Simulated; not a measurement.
# Sn5C: what a guessed cell relaxes into

Aim: relax a trial structure of Sn5C and see where it ends.

Computed with an electronic-structure code (DFT PBE, scalar-relativistic, plane waves, PAW, unless a step's input says otherwise).

## 1. The system as given

Symmetry: P6/mmm, No. 191, hexagonal system. Conventional cell: a = 5.995 Å, b = 5.995 Å, c = 4.834 Å, α = 90.00°, β = 90.00°, γ = 120.00°. Around Sn (site symmetry -6m2) lie 9 Sn at 2.97 to 3.46 Å and 3 C at 3.46 Å. Around Sn (site symmetry mmm) lie 8 Sn at 2.97 to 3.00 Å and 4 C at 3.85 Å. C (site symmetry 6/mmm) has 18 Sn at 3.46 to 3.85 Å as nearest neighbours.

Coordinates:

```
CELL_PARAMETERS angstrom
5.99480 0.00000 0.00000
-2.99740 5.19165 0.00000
0.00000 0.00000 4.83420
ATOMIC_POSITIONS crystal
Sn 0.66667 0.33333 0.00000
Sn 0.50000 0.00000 0.50000
Sn 0.50000 0.50000 0.50000
Sn 0.00000 0.50000 0.50000
Sn 0.33333 0.66667 0.00000
C 0.00000 0.00000 0.00000
```

The cell is invented: species swapped into a database cell of SrAg5 (P6/mmm, No. 191), with C on the Sr sites and Sn on the Ag sites. Its size is a rough estimate.

## 2. Probe: one point on a coarse mesh

Input file input.yaml:

```yaml
crystal:
  lattice:
    - [5.99479842, 0.0, 0.0]
    - [-2.99739921, 5.19164772, 0.0]
    - [0.0, 0.0, 4.83419709]
  atoms:
    - { symbol: Sn, position: [0.66666667, 0.33333333, 0.0] }
    - { symbol: Sn, position: [0.5, 0.0, 0.5] }
    - { symbol: Sn, position: [0.5, 0.5, 0.5] }
    - { symbol: Sn, position: [0.0, 0.5, 0.5] }
    - { symbol: Sn, position: [0.33333333, 0.66666667, 0.0] }
    - { symbol: C, position: [0.0, 0.0, 0.0] }
basis:
  ecutwfc: 420
kpoints:
  mp_grid: { grid: [3, 3, 4] }
hamiltonian:
  xc: pbe
scf:
  occupations: { method: gaussian, width: 0.1 }
  lower_state_search: "off"
output:
  forces: true
  stress: true
  eigenvalues: true
```

The run is started by

```console
dft run input.yaml --threads 1 --pin off --max-ram 2560MiB --backend cpu --events-out ev --progress --plain --runs-dir out
```

Log, shortened:

```text
Warning: RAYON_NUM_THREADS=1 ignored (pool sized by the plan → 1); use --threads N
[...]
Pseudopotentials: kind: paw
Pseudopotential: Sn, paw, valence charge 14, recommended cutoff 420 eV (normal), Sn.paw
Pseudopotential: C, paw, valence charge 4, recommended cutoff 420 eV (normal), C.paw
Functional definition: PBE
[...]
Crystal: 6 atoms, lattice volume = 150.454 Å³
Basis set: ecut = 420 eV, 2891 PW (Γ), exchange–correlation on 90×90×72 points (8 copies of the dense FFT grid, shifted against one another)
Bands: 45, of which v1, the nominal top of the filled ones, is band 37 counted from 1 (36 counted from 0)
Symmetry: 24 space group operations
Space group: P6/mmm (ITA 191), of the structure as read, at distance tolerance 5.3e-5 Å
k-points: 9 of 36
[...]
SCF iter   1: F=—  HF=-30363.190189 eV  |F-HF|=—  |Δ(HF+E_count)|=         —  Δρ=4.19e-3  dr2=4.76e-2  ethr=1.77e-3  ⟨swp⟩=6.7  Hψ=1666  notcnv=0  defer=2
[...]
SCF iter   8: F=-30363.177453 eV  HF=-30363.177453 eV  |F-HF|=8.24e-9  |Δ(HF+E_count)|=   1.07e-8  Δρ=1.97e-6  dr2=1.21e-8  ethr=1.35e-10  ⟨swp⟩=10.2  Hψ=1516  notcnv=0
[...]
SCF converged after 8 iterations
Free energy (F): -30363.177453 eV
[...]
E sigma→0 (E₀):  -30363.156057 eV
Entropy (-TS):   -0.042793 eV (-7.132 meV/atom)
Fermi energy:    9.736576 eV
[...]
--- Forces (eV/Å), atoms counted from 1 ---
  atom   1  Sn    -0.00000000    -0.00000000     0.00000000
  atom   2  Sn    -0.00000000     0.00000000     0.00000000
  atom   3  Sn    -0.00000000     0.00000000     0.00000000
  atom   4  Sn     0.00000000     0.00000000     0.00000000
  atom   5  Sn     0.00000000     0.00000000    -0.00000000
  atom   6  C     -0.00000000     0.00000000     0.00000000
[...]
--- Stress (GPa, compression-positive) ---
        6.396493       0.000000       0.000000
        0.000000       6.396493       0.000000
        0.000000       0.000000      15.972985
  P = ⅓ Tr σ = 9.5887 GPa (95.887 kbar)
--- Band table (eV; the first three rows and the last of 9) ---
[...]
```

Wall time 4.6 s (1 thread of Arm Neoverse V1, shared host); peak memory 0.39 GiB.

From the probe: pressure 9.6 GPa, largest force 0.00 eV/Å, gap on this mesh none (metal). A cheap, loose relaxation comes first.

## 3. Coarse relaxation

input.yaml: that of step 2 with these lines changed.

```diff
@@ -25 +25,6 @@
   eigenvalues: true
+relax:
+  adjacent_minimum: "off"
+  f_tol: 0.04
+  max_steps: 70
+  cell: { stress_tol: 0.4 }
```

The run is started by

```console
dft run input.yaml --threads 1 --pin off --max-ram 2560MiB --backend cpu --events-out ev --progress --plain --runs-dir out
```

Log:

```text
Warning: RAYON_NUM_THREADS=1 ignored (pool sized by the plan → 1); use --threads N
Engine: dft, aarch64-unknown-linux-gnu
[... 4 set-up lines as earlier in the session ...]
  parameter kappa = 0.804
  parameter beta = 0.06672455060314922
  exchange = pbe_x(kappa = kappa, mu = beta*pi^2/3)
  correlation = pbe_c(beta = beta)
Crystal: 6 atoms, lattice volume = 150.454 Å³
Basis set: ecut = 420 eV, 2891 PW (Γ), exchange–correlation on 90×90×72 points (8 copies of the dense FFT grid, shifted against one another)
Bands: 45, of which v1, the nominal top of the filled ones, is band 37 counted from 1 (36 counted from 0)
[... 2 set-up lines as earlier in the session ...]
k-points: 9 of 36
Non-local potential: Sn, projectors of the file, l = 0: 2, l = 1: 2, l = 2: 2, l = 3: 2
Non-local potential: C, projectors of the file, l = 0: 2, l = 1: 2, l = 2: 1
PAW form: soft (Blöchl's): semilocal exchange-correlation on the pseudo side does not see the compensation charge
PAW one-centre angular grid: Sn, 590 points (default); XC on 64 Gauss nodes
PAW one-centre angular grid: C, 110 points (default); XC on 64 Gauss nodes
Initial density: superposition of atomic densities (neutral atoms: chi_scale 0, normalization atom), corrected by the library's trained network
Initial wavefunctions: pseudopotential atomic-orbital guess
Functional: x = pbe(κ = 0.804, μ = 0.2195149727645171), c = pbe(β = 0.06672455060314922)
SCF iter   1: F=—  HF=-30363.190189 eV  |F-HF|=—  |Δ(HF+E_count)|=         —  Δρ=4.19e-3  dr2=4.76e-2  ethr=1.77e-3  ⟨swp⟩=6.7  Hψ=1666  notcnv=0  defer=2
preconditioner: auto → LDOS  [metal: Δε(μ)=0.069 eV  Ē_g=18.303 eV  σ=0.100 eV  W_gap=0.35  n_scr=32 (ndim 8)  ℏωp=26.0 eV  f_vac=0.015  D(μ)=8.03/eV (n_scr^D=70)  β→1.0]
SCF iter   2: F=—  HF=-30363.177498 eV  |F-HF|=—  |Δ(HF+E_count)|=   1.27e-2  Δρ=1.42e-3  dr2=3.43e-3  ethr=6.43e-5  ⟨swp⟩=2.0  Hψ=567  notcnv=0  defer=2
SCF iter   3: F=—  HF=-30363.177519 eV  |F-HF|=—  |Δ(HF+E_count)|=   2.13e-5  Δρ=7.42e-4  dr2=9.35e-4  ethr=4.63e-6  ⟨swp⟩=2.0  Hψ=493  notcnv=0  defer=2
SCF iter   4: F=—  HF=-30363.177430 eV  |F-HF|=—  |Δ(HF+E_count)|=   8.93e-5  Δρ=1.59e-4  dr2=7.41e-5  ethr=1.26e-6  ⟨swp⟩=2.0  Hψ=427  notcnv=0  defer=2
SCF iter   5: F=—  HF=-30363.177453 eV  |F-HF|=—  |Δ(HF+E_count)|=   2.31e-5  Δρ=5.96e-5  dr2=1.33e-5  ethr=1.00e-7  ⟨swp⟩=1.9  Hψ=433  notcnv=0  defer=2
SCF iter   6: F=—  HF=-30363.177454 eV  |F-HF|=—  |Δ(HF+E_count)|=   8.07e-7  Δρ=2.38e-5  dr2=1.60e-6  ethr=1.80e-8  ⟨swp⟩=1.7  Hψ=397  notcnv=0  defer=2
SCF iter   7: F=—  HF=-30363.177453 eV  |F-HF|=—  |Δ(HF+E_count)|=   1.78e-7  Δρ=6.86e-6  dr2=1.40e-7  ethr=2.17e-9  ⟨swp⟩=2.2  Hψ=691  notcnv=0  defer=2
SCF iter   8: F=-30363.177453 eV  HF=-30363.177453 eV  |F-HF|=8.31e-9  |Δ(HF+E_count)|=   1.08e-8  Δρ=1.98e-6  dr2=1.22e-8  ethr=1.35e-10  ⟨swp⟩=10.2  Hψ=1517  notcnv=0
SCF 1 converged in 8 iterations: F = -30363.177453 eV  dr2 = 1.22e-8
relax step   1: F+E_penalty+E_count = -30363.17745341 eV  Δ(F+E_penalty+E_count) = +0.000e0 eV  max|allowed force component| = 2.617e-17 eV/Å  Δτ_max = 0.0000 Å  P = +9.589 GPa  Ω = 150.454 Å³  (8 SCF iters, dr2 threshold 1.00e-7 eV, accepted)
Crystal: 6 atoms, lattice volume = 163.694 Å³
Basis set: ecut = 420 eV, 3191 PW (Γ), exchange–correlation on 90×90×72 points (8 copies of the dense FFT grid, shifted against one another)
Initial density: handed on by an earlier stage of this run
Initial wavefunctions: those handed on with the density
iter 1 solved again at ethr=1.93e-5 eV; its pass at ethr=3.10e-3 eV (dr2=1.43e-2 eV) is discarded
SCF iter   1: F=—  HF=-30363.844061 eV  |F-HF|=—  |Δ(HF+E_count)|=         —  Δρ=2.10e-3  dr2=1.35e-2  ethr=1.93e-5  ⟨swp⟩=1.4  Hψ=2430  notcnv=0
preconditioner: auto → LDOS  [metal: Δε(μ)=0.034 eV  Ē_g=18.050 eV  σ=0.100 eV  W_gap=0.19  n_scr=32 (ndim 8)  ℏωp=25.0 eV  f_vac=0.021  D(μ)=8.51/eV (n_scr^D=70)  β→1.0]
SCF iter   2: F=—  HF=-30363.842160 eV  |F-HF|=—  |Δ(HF+E_count)|=   1.90e-3  Δρ=8.95e-4  dr2=1.38e-3  ethr=1.82e-5  ⟨swp⟩=3.0  Hψ=789  notcnv=0
SCF iter   3: F=—  HF=-30363.842297 eV  |F-HF|=—  |Δ(HF+E_count)|=   1.37e-4  Δρ=5.63e-4  dr2=6.91e-4  ethr=1.86e-6  ⟨swp⟩=2.0  Hψ=738  notcnv=0
SCF iter   4: F=—  HF=-30363.842176 eV  |F-HF|=—  |Δ(HF+E_count)|=   1.21e-4  Δρ=1.13e-4  dr2=3.67e-5  ethr=9.34e-7  ⟨swp⟩=3.0  Hψ=736  notcnv=0
SCF iter   5: F=—  HF=-30363.842205 eV  |F-HF|=—  |Δ(HF+E_count)|=   2.88e-5  Δρ=4.84e-5  dr2=6.98e-6  ethr=4.96e-8  ⟨swp⟩=2.0  Hψ=503  notcnv=0
SCF iter   6: F=-30363.842204 eV  HF=-30363.842204 eV  |F-HF|=1.01e-8  |Δ(HF+E_count)|=   6.70e-7  Δρ=8.64e-6  dr2=7.40e-8  ethr=8.11e-10  ⟨swp⟩=4.6  Hψ=1749  notcnv=0
SCF 2 converged in 6 iterations: F = -30363.842204 eV  dr2 = 7.40e-8
relax step   2: F+E_penalty+E_count = -30363.84220446 eV  Δ(F+E_penalty+E_count) = -6.648e-1 eV  max|allowed force component| = 1.002e-17 eV/Å  Δτ_max = 0.0000 Å  P = +3.382 GPa  Ω = 163.694 Å³  energy of the carried Pulay correction = -5.398e-3 eV  (6 SCF iters, dr2 threshold 6.00e-7 eV, accepted)
Crystal: 6 atoms, lattice volume = 170.550 Å³
Basis set: ecut = 420 eV, 3359 PW (Γ), exchange–correlation on 90×90×72 points (8 copies of the dense FFT grid, shifted against one another)
iter 1 solved again at ethr=4.73e-5 eV; its pass at ethr=3.10e-3 eV (dr2=3.50e-2 eV) is discarded
SCF iter   1: F=—  HF=-30364.087504 eV  |F-HF|=—  |Δ(HF+E_count)|=         —  Δρ=2.92e-3  dr2=3.52e-2  ethr=4.73e-5  ⟨swp⟩=1.6  Hψ=2322  notcnv=0
preconditioner: auto → LDOS  [insulator: Δε(μ)=0.202 eV  Ē_g=17.980 eV  σ=0.100 eV  W_gap=0.57  n_scr=28 (ndim 8)  ℏωp=24.5 eV  f_vac=0.020  D(μ)=7.04/eV (n_scr^D=70)  ε∞_Penn≈2.9  β→1.0]
SCF iter   2: F=—  HF=-30364.084724 eV  |F-HF|=—  |Δ(HF+E_count)|=   2.78e-3  Δρ=9.07e-4  dr2=8.40e-4  ethr=4.73e-5  ⟨swp⟩=1.1  Hψ=406  notcnv=0
SCF iter   3: F=—  HF=-30364.084757 eV  |F-HF|=—  |Δ(HF+E_count)|=   3.31e-5  Δρ=4.22e-4  dr2=2.69e-4  ethr=1.13e-6  ⟨swp⟩=2.0  Hψ=738  notcnv=0
SCF iter   4: F=—  HF=-30364.084753 eV  |F-HF|=—  |Δ(HF+E_count)|=   4.21e-6  Δρ=5.27e-5  dr2=4.61e-6  ethr=3.64e-7  ⟨swp⟩=2.1  Hψ=666  notcnv=0
SCF iter   5: F=-30364.084756 eV  HF=-30364.084756 eV  |F-HF|=3.38e-7  |Δ(HF+E_count)|=   3.32e-6  Δρ=1.70e-5  dr2=5.04e-7  ethr=8.11e-10  ⟨swp⟩=7.7  Hψ=1880  notcnv=0
SCF 3 converged in 5 iterations: F = -30364.084756 eV  dr2 = 5.04e-7
relax step   3: F+E_penalty+E_count = -30364.08475589 eV  Δ(F+E_penalty+E_count) = -2.426e-1 eV  max|allowed force component| = 2.197e-17 eV/Å  Δτ_max = 0.0000 Å  P = +0.660 GPa  Ω = 170.550 Å³  energy of the carried Pulay correction = -7.921e-3 eV  (5 SCF iters, dr2 threshold 6.00e-7 eV, accepted)
Crystal: 6 atoms, lattice volume = 172.263 Å³
Basis set: ecut = 420 eV, 3385 PW (Γ), exchange–correlation on 90×90×72 points (8 copies of the dense FFT grid, shifted against one another)
iter 1 solved again at ethr=7.06e-5 eV; its pass at ethr=3.10e-3 eV (dr2=5.22e-2 eV) is discarded
SCF iter   1: F=—  HF=-30364.127536 eV  |F-HF|=—  |Δ(HF+E_count)|=         —  Δρ=3.23e-3  dr2=5.30e-2  ethr=7.06e-5  ⟨swp⟩=1.0  Hψ=2001  notcnv=0
preconditioner: auto → LDOS  [metal: Δε(μ)=0.040 eV  Ē_g=17.926 eV  σ=0.100 eV  W_gap=0.22  n_scr=28 (ndim 8)  ℏωp=24.3 eV  f_vac=0.020  D(μ)=6.17/eV (n_scr^D=46)  β→1.0]
SCF iter   2: F=—  HF=-30364.123805 eV  |F-HF|=—  |Δ(HF+E_count)|=   3.73e-3  Δρ=4.36e-4  dr2=8.04e-4  ethr=7.06e-5  ⟨swp⟩=1.0  Hψ=405  notcnv=0
SCF iter   3: F=—  HF=-30364.123922 eV  |F-HF|=—  |Δ(HF+E_count)|=   1.17e-4  Δρ=1.26e-4  dr2=5.62e-5  ethr=1.09e-6  ⟨swp⟩=2.0  Hψ=509  notcnv=0
SCF iter   4: F=—  HF=-30364.123954 eV  |F-HF|=—  |Δ(HF+E_count)|=   3.16e-5  Δρ=4.77e-5  dr2=5.23e-6  ethr=7.60e-8  ⟨swp⟩=2.1  Hψ=712  notcnv=0
SCF iter   5: F=-30364.123953 eV  HF=-30364.123953 eV  |F-HF|=5.61e-8  |Δ(HF+E_count)|=   8.40e-7  Δρ=1.29e-5  dr2=3.93e-7  ethr=8.11e-10  ⟨swp⟩=7.6  Hψ=1898  notcnv=0
SCF 4 converged in 5 iterations: F = -30364.123953 eV  dr2 = 3.93e-7
relax step   4: F+E_penalty+E_count = -30364.12395266 eV  Δ(F+E_penalty+E_count) = -3.920e-2 eV  max|allowed force component| = 7.864e-17 eV/Å  Δτ_max = 0.0000 Å  P = -0.048 GPa  Ω = 172.263 Å³  energy of the carried Pulay correction = -8.457e-3 eV  (5 SCF iters, dr2 threshold 6.00e-7 eV, accepted)
Basis set: ecut = 420 eV, 3385 PW (Γ), exchange–correlation on 90×90×80 points (8 copies of the dense FFT grid, shifted against one another)
Initial wavefunctions: pseudopotential atomic-orbital guess (no wavefunctions were taken with the density)
iter 1 solved again at ethr=2.40e-6 eV; its pass at ethr=3.10e-3 eV (dr2=1.78e-3 eV) is discarded
SCF iter   1: F=—  HF=-30364.139685 eV  |F-HF|=—  |Δ(HF+E_count)|=         —  Δρ=5.78e-4  dr2=8.56e-4  ethr=2.40e-6  ⟨swp⟩=2.7  Hψ=2405  notcnv=0
preconditioner: auto → LDOS  [metal: Δε(μ)=0.044 eV  Ē_g=17.932 eV  σ=0.100 eV  W_gap=0.24  n_scr=28 (ndim 8)  ℏωp=24.3 eV  f_vac=0.019  D(μ)=6.38/eV (n_scr^D=46)  β→1.0]
SCF iter   2: F=—  HF=-30364.139768 eV  |F-HF|=—  |Δ(HF+E_count)|=   8.31e-5  Δρ=1.18e-4  dr2=2.35e-5  ethr=1.16e-6  ⟨swp⟩=2.0  Hψ=462  notcnv=0
SCF iter   3: F=—  HF=-30364.139777 eV  |F-HF|=—  |Δ(HF+E_count)|=   9.04e-6  Δρ=5.82e-5  dr2=4.65e-6  ethr=3.17e-8  ⟨swp⟩=2.9  Hψ=768  notcnv=0
SCF iter   4: F=—  HF=-30364.139778 eV  |F-HF|=—  |Δ(HF+E_count)|=   1.80e-6  Δρ=9.32e-6  dr2=2.09e-7  ethr=6.29e-9  ⟨swp⟩=2.3  Hψ=709  notcnv=0
SCF iter   5: F=—  HF=-30364.139779 eV  |F-HF|=—  |Δ(HF+E_count)|=   8.12e-8  Δρ=2.89e-6  dr2=3.02e-8  ethr=2.83e-10  ⟨swp⟩=2.0  Hψ=513  notcnv=0
SCF iter   6: F=-30364.139779 eV  HF=-30364.139779 eV  |F-HF|=9.20e-10  |Δ(HF+E_count)|=  6.95e-10  Δρ=7.26e-7  dr2=1.48e-9  ethr=5.19e-12  ⟨swp⟩=3.2  Hψ=1566  notcnv=0
SCF 5 converged in 6 iterations: F = -30364.139779 eV  dr2 = 1.48e-9
relax step   5: F+E_penalty+E_count = -30364.13977856 eV  Δ(F+E_penalty+E_count) = -1.583e-2 eV  max|allowed force component| = 7.864e-17 eV/Å  Δτ_max = 0.0000 Å  P = +0.027 GPa  Ω = 172.263 Å³  stress off target by 5.01e-2 GPa  SCF on the basis re-selected at this cell (its energy is not comparable with the rows above)  (6 SCF iters)
basis re-selected at this cell: Δ(F+E_penalty+E_count) = -1.583e-2 eV, ΔP = +0.075 GPa vs the last step (what re-selecting the basis moved, of the pressure what is left beyond the Pulay correction that the steps carried, after the strain that the cell walked since its last selection, with what the two solves' SCF thresholds leave and, on support functions, any second-order correction that the steps lacked; it is no measure of the basis error at this ecutwfc). The dense FFT grid was sized anew with the basis: this SCF ran on 45×45×40 points, the steps before it on 45×45×36, so part of this shift can come from that change (see relax.cell in the input reference). This SCF's stress stands 5.01e-2 GPa from its target on what of the cell is left free (relax.cell.stress_tol is 4.00e-1 GPa) and its largest allowed force component is 7.86e-17 eV/Å (relax.f_tol is 4.00e-2 eV/Å): within both
SCF converged after 6 iterations
Free energy (F): -30364.139779 eV
Harris-Foulkes:  -30364.139779 eV  (|F-HF|=9.20e-10)
Internal energy: -30364.107827 eV  (E = F + TS)
E sigma→0 (E₀):  -30364.123803 eV
Entropy (-TS):   -0.031952 eV (-5.325 meV/atom)
Fermi energy:    7.989351 eV
--- Per-component energies (eV) ---
  E_band       = -587.004082
  E_kinetic    = 1001.206213
  E_local      = -5651.447954  (includes V_loc(G=0)·N_el)
  E_nonlocal   = -134.533045
  E_hartree    = 3249.483866
  E_xc         = -1955.958073
  E_vxc        = -532.229347  (∫ρ·V_xc dr)
  E_paw        = -20771.705603  (= ΣΔE_a)
  E_vpaw       = -1768.964822  (= ΣTr[D̂ρ^β])
  E_aug_tail   = -0.000001  (compensation charges beyond the density's cutoff)
  E_ewald      = -6101.153231
  E_smearing   = -0.031952  (= −TS)
  E_closure    = 0.000000  (closes the sum)
  Σ components = -30364.139779   (vs F -30364.139779, Δ=0.00e0)
--- Forces (eV/Å), atoms counted from 1 ---
  atom   1  Sn    -0.00000000     0.00000000     0.00000000
  atom   2  Sn    -0.00000000    -0.00000000     0.00000000
  atom   3  Sn    -0.00000000     0.00000000     0.00000000
  atom   4  Sn     0.00000000     0.00000000     0.00000000
  atom   5  Sn     0.00000000    -0.00000000    -0.00000000
  atom   6  C      0.00000000     0.00000000     0.00000000
  max |Σ_I F_I| component: 6.94e-18 eV/Å
--- Stress (GPa, compression-positive) ---
        0.050138       0.000000       0.000000
        0.000000       0.050138      -0.000000
        0.000000      -0.000000      -0.019377
  P = ⅓ Tr σ = 0.0270 GPa (0.270 kbar)
--- Band table (eV; the first three rows and the last of 9) ---
  k-point 0: bands = ["-13.6931", "-13.6079", "-13.6079", "-13.5603", "-13.5603", "-13.5473", "-13.5451", "-13.5020", "-13.5020", "-13.4875", "-13.4875", "-13.4756", "-13.4485", "-13.4485", "-13.3994", "-13.3825", "-13.3825", "-13.3335", "-13.3332", "-13.3332", "-13.3065", "-13.3065", "-13.2592", "-13.2592", "-13.1485", "-2.8306", "-0.2562", "1.4180", "2.3460", "2.5653", "2.5653", "3.7601", "5.5610", "5.5610", "5.9047", "8.1248", "8.1248", "8.2043", "8.2871", "8.3596", "8.3596", "9.1372", "9.1372", "12.0319", "12.0906"]
  k-point 1: bands = ["-13.6860", "-13.6220", "-13.6045", "-13.6045", "-13.5330", "-13.5328", "-13.5328", "-13.5308", "-13.5308", "-13.4832", "-13.4832", "-13.4556", "-13.4556", "-13.4165", "-13.3988", "-13.3915", "-13.3915", "-13.3335", "-13.3212", "-13.3212", "-13.3149", "-13.3149", "-13.2534", "-13.2534", "-13.1485", "-2.5388", "-0.5147", "0.9529", "1.7618", "2.7834", "2.7834", "4.4491", "5.8313", "5.8313", "6.0924", "6.5598", "6.5598", "7.6530", "7.6530", "8.0429", "10.2255", "11.5488", "11.5488", "11.6038", "11.6038"]
  k-point 2: bands = ["-13.6791", "-13.6631", "-13.6009", "-13.6009", "-13.5538", "-13.5538", "-13.5144", "-13.4850", "-13.4850", "-13.4768", "-13.4768", "-13.4630", "-13.4630", "-13.4400", "-13.4314", "-13.4314", "-13.3557", "-13.3336", "-13.3292", "-13.3292", "-13.3027", "-13.3027", "-13.2454", "-13.2454", "-13.1485", "-1.9322", "-1.2759", "0.4726", "2.6444", "2.9572", "3.0825", "3.0825", "5.6095", "5.6095", "6.3780", "6.3780", "6.9117", "6.9117", "7.7853", "9.5763", "9.8428", "11.4044", "11.4044", "12.2491", "13.2665"]
  k-point 8: bands = ["-13.5897", "-13.5897", "-13.5607", "-13.5511", "-13.5511", "-13.5457", "-13.5158", "-13.4934", "-13.4934", "-13.4675", "-13.4675", "-13.4594", "-13.4322", "-13.3941", "-13.3822", "-13.3822", "-13.3813", "-13.3813", "-13.3668", "-13.3494", "-13.3494", "-13.3170", "-13.3030", "-13.3030", "-13.2962", "-0.6337", "-0.6337", "-0.4911", "0.4952", "0.4952", "2.1968", "5.4853", "7.0332", "7.0332", "7.2528", "7.2528", "7.3175", "9.2890", "9.2890", "9.4062", "10.8598", "10.8598", "11.3978", "11.3978", "11.9547"]
--- Relaxed structure (4 steps of the walk, 4 accepted, 1 SCFs on fresh bases) ---
  F+E_penalty+E_count = -30364.13977856 eV   max|allowed force component| = 7.864e-17 eV/Å   (the final SCF, on the basis selected at the relaxed cell)
  cell:  # Å, volume = 172.2632 Å³
    - [6.037176224933086, 2.8943591639649148e-34, 5.7887183279298296e-34]
    - [-3.018588112466543, 5.228347977915488, 1.3065402851928897e-17]
    - [4.668014392028747e-34, 1.216583555722495e-17, 5.457504315884353]
  atoms:
    - { symbol: Sn, position: [0.6666666666666666, 0.3333333333333333, -2.8888949165808538e-34] }
    - { symbol: Sn, position: [0.5, 0.0, 0.5] }
    - { symbol: Sn, position: [0.5, 0.49999999999999994, 0.5] }
    - { symbol: Sn, position: [-2.833730026405579e-17, 0.49999999999999994, 0.5] }
    - { symbol: Sn, position: [0.3333333333333333, 0.6666666666666666, -1.925929944387236e-34] }
    - { symbol: C, position: [-3.083935113586522e-35, -2.553618277208682e-35, -9.273015376718553e-69] }
```

It took 25 s on 1 thread of Arm Neoverse V1, shared host; peak memory 0.43 GiB.

Step by step:

| step | energy from step 1 (eV/cell) | largest force component (eV/Å) | pressure (GPa) | volume (Å³) |
| --- | --- | --- | --- | --- |
| 1 | 0.0000 | 0.0000 | 9.59 | 150.45 |
| 2 | -0.6648 | 0.0000 | 3.38 | 163.69 |
| 3 | -0.9073 | 0.0000 | 0.66 | 170.55 |
| 4 | -0.9465 | 0.0000 | -0.05 | 172.26 |
| 5 | -0.9623 | 0.0000 | 0.03 | 172.26 |

Step 1 is the start. Step 5 repeats the geometry before it on a plane-wave basis chosen anew for that cell, so its energy need not be comparable with the rows above.

|  | before | after | change |
| --- | --- | --- | --- |
| a (Å) | 5.995 | 6.037 | +0.7 % |
| b (Å) | 5.995 | 6.037 | +0.7 % |
| c (Å) | 4.834 | 5.458 | +12.9 % |
| volume (Å³/atom) | 25.08 | 28.71 | +14.5 % |
| shortest distance (Å) | 2.973 | 3.019 | +1.5 % |
| space group (0.01 Å) | P6/mmm | P6/mmm | same |

The run keeps the 24 symmetry operations of the start, so it could not have lowered the symmetry.

[end of part 1 of 2]
